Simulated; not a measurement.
# CH₈GeSi (built from SMILES C[SiH2][GeH3]): search for a transition state

Wanted: the transition state of a extrusion of a silylene or germylene (form Si1–H3 and break Si1–Ge2, Ge2–H3). The guess is relaxed with those distances held, a saddle search follows, and vibrations and two downhill relaxations check it.

Method: PBE0-D4, def2-SVP first, then def2-TZVP; program: unnamed code, Gaussian basis.

114 further runs of the same task are left out: 114 set aside as unsound or not needed.

## (1) Starting geometry

The guess: 11 atoms, charge 0, spin multiplicity 1.

Atoms are counted from 1 here; the program's logs count them from 0.

Bond lengths: Si1–Ge2 2.424 Å, Si1–H6 1.470 Å, Si1–H7 1.472 Å, Si1–C8 1.891 Å, Ge2–H3 1.753 Å, Ge2–H4 1.538 Å, Ge2–H5 1.538 Å, C8–H9 1.086 Å, C8–H10 1.085 Å, C8–H11 1.085 Å. Angles: Ge2–Si1–H6 128.7°, Ge2–Si1–H7 99.9°, Ge2–Si1–C8 101.7°, H6–Si1–H7 105.1°, H6–Si1–C8 109.5°, H7–Si1–C8 111.3°, Si1–Ge2–H3 54.9°, Si1–Ge2–H4 115.7°, Si1–Ge2–H5 116.4°, H3–Ge2–H4 81.8°, H3–Ge2–H5 81.0°, H4–Ge2–H5 97.4°, Si1–C8–H9 111.5°, Si1–C8–H10 110.7°, Si1–C8–H11 111.1°, H9–C8–H10 107.8°, H9–C8–H11 107.8°, H10–C8–H11 107.8°.

Coordinates:

```xyz
11
charge 0, multiplicity 1
Si   -0.1780    0.4764    0.7794
Ge    1.1277    0.9395   -1.2093
H    -0.6219    0.9965   -1.1148
H     0.9192    2.3279   -1.8369
H     0.7922    0.1059   -2.4574
H    -1.4697    1.0488    1.1850
H     0.7753    0.9098    1.8144
C    -0.3141   -1.4091    0.7179
H     0.6354   -1.8676    0.4579
H    -0.6194   -1.8030    1.6815
H    -1.0467   -1.7250   -0.0178
```

Distances that are to change: Si1–H3 2.01 Å, Si1–Ge2 2.42 Å, Ge2–H3 1.75 Å.

## (2) Relaxing the guess with the reacting distances held

hold/in.yaml

```yaml
crystal:
  periodic: [false, false, false]
  atoms:
    - {symbol: Si, position_ang: [-0.178000, 0.476400, 0.779400]}
    - {symbol: Ge, position_ang: [1.127700, 0.939500, -1.209300]}
    - {symbol: H, position_ang: [-0.621900, 0.996500, -1.114800]}
    - {symbol: H, position_ang: [0.919200, 2.327900, -1.836900]}
    - {symbol: H, position_ang: [0.792200, 0.105900, -2.457400]}
    - {symbol: H, position_ang: [-1.469700, 1.048800, 1.185000]}
    - {symbol: H, position_ang: [0.775300, 0.909800, 1.814400]}
    - {symbol: C, position_ang: [-0.314100, -1.409100, 0.717900]}
    - {symbol: H, position_ang: [0.635400, -1.867600, 0.457900]}
    - {symbol: H, position_ang: [-0.619400, -1.803000, 1.681500]}
    - {symbol: H, position_ang: [-1.046700, -1.725000, -0.017800]}
basis:
  gaussian: {orbitals: def2-SVP}
hamiltonian: {xc: pbe0, dispersion: d4}
relax: {f_tol: 0.04, max_steps: 150, escape_saddle: false, constraints: [{distance: [0, 2]}, {distance: [0, 1]}, {distance: [1, 2]}]}
```

Launch:

```console
$ dft run in.yaml --threads 4 --pin off --events-out ev --progress --plain --max-ram 9574MiB
```

After this run come: Force constants to start from; Saddle search in the small basis; Saddle search in triple zeta; Checking the order of the point; Relaxing after a step of 0.30 Å one way along the mode; Relaxing after a step of 0.30 Å the other way along the mode.

Before running it: what results should come out? Wanted: imaginary mode; barrier from the start side; barrier from the end side; energy of the step; pairs that change; zero-point energy at the saddle.

The runs gave:

```
                       quantity                                           value
                 imaginary mode                                       427i cm⁻¹
    barrier from the start side                                    151.7 kJ/mol
      barrier from the end side                                     11.2 kJ/mol
             energy of the step                                   +140.5 kJ/mol
              pairs that change  Si1–H3 formed, Si1–Ge2 loosened, Ge2–H3 broken
zero-point energy at the saddle                                        2.030 eV
```

One imaginary mode, 427i cm⁻¹, makes this a first-order saddle. Going downhill both ways gives the intended start and end. A bond meant to break is only loosened at the end: the products stay bound as an adduct. At PBE0-D4/def2-TZVP the electronic barrier is 151.7 kJ/mol, about 61 kT at 298 K, and the step runs 140.5 kJ/mol uphill. A step off the saddle overshot and began above it in energy, so the link to its end is likely but not proven. Lower complexes than these ends may exist.

Cost: 122 of the runs behind this (inputs of 3 to 11 atoms) took 0.1 s to 1.7 min of wall time each (median 2.2 s), on 4 threads of Arm Neoverse V2. Of these: PBE0-D4/def2-SVP (5 runs, 11 atoms), 1 to 57 s each; PBE0-D4/def2-TZVPP (5 runs, 3 to 11 atoms), 0.25 to 2.6 s each; PBE0-D4/def2-TZVP relaxation (2 runs, 3 to 8 atoms), 1.1 to 4.3 s each; PBE0-D4/def2-TZVP (2 runs, 11 atoms), 37 to 50 s each; PBE0-D4/def2-TZVP vibrational analysis (5 runs, 3 to 11 atoms), 1.1 s to 1.7 min each. Each time covers all that its run computed. The hosts were shared, and the program was a development build.
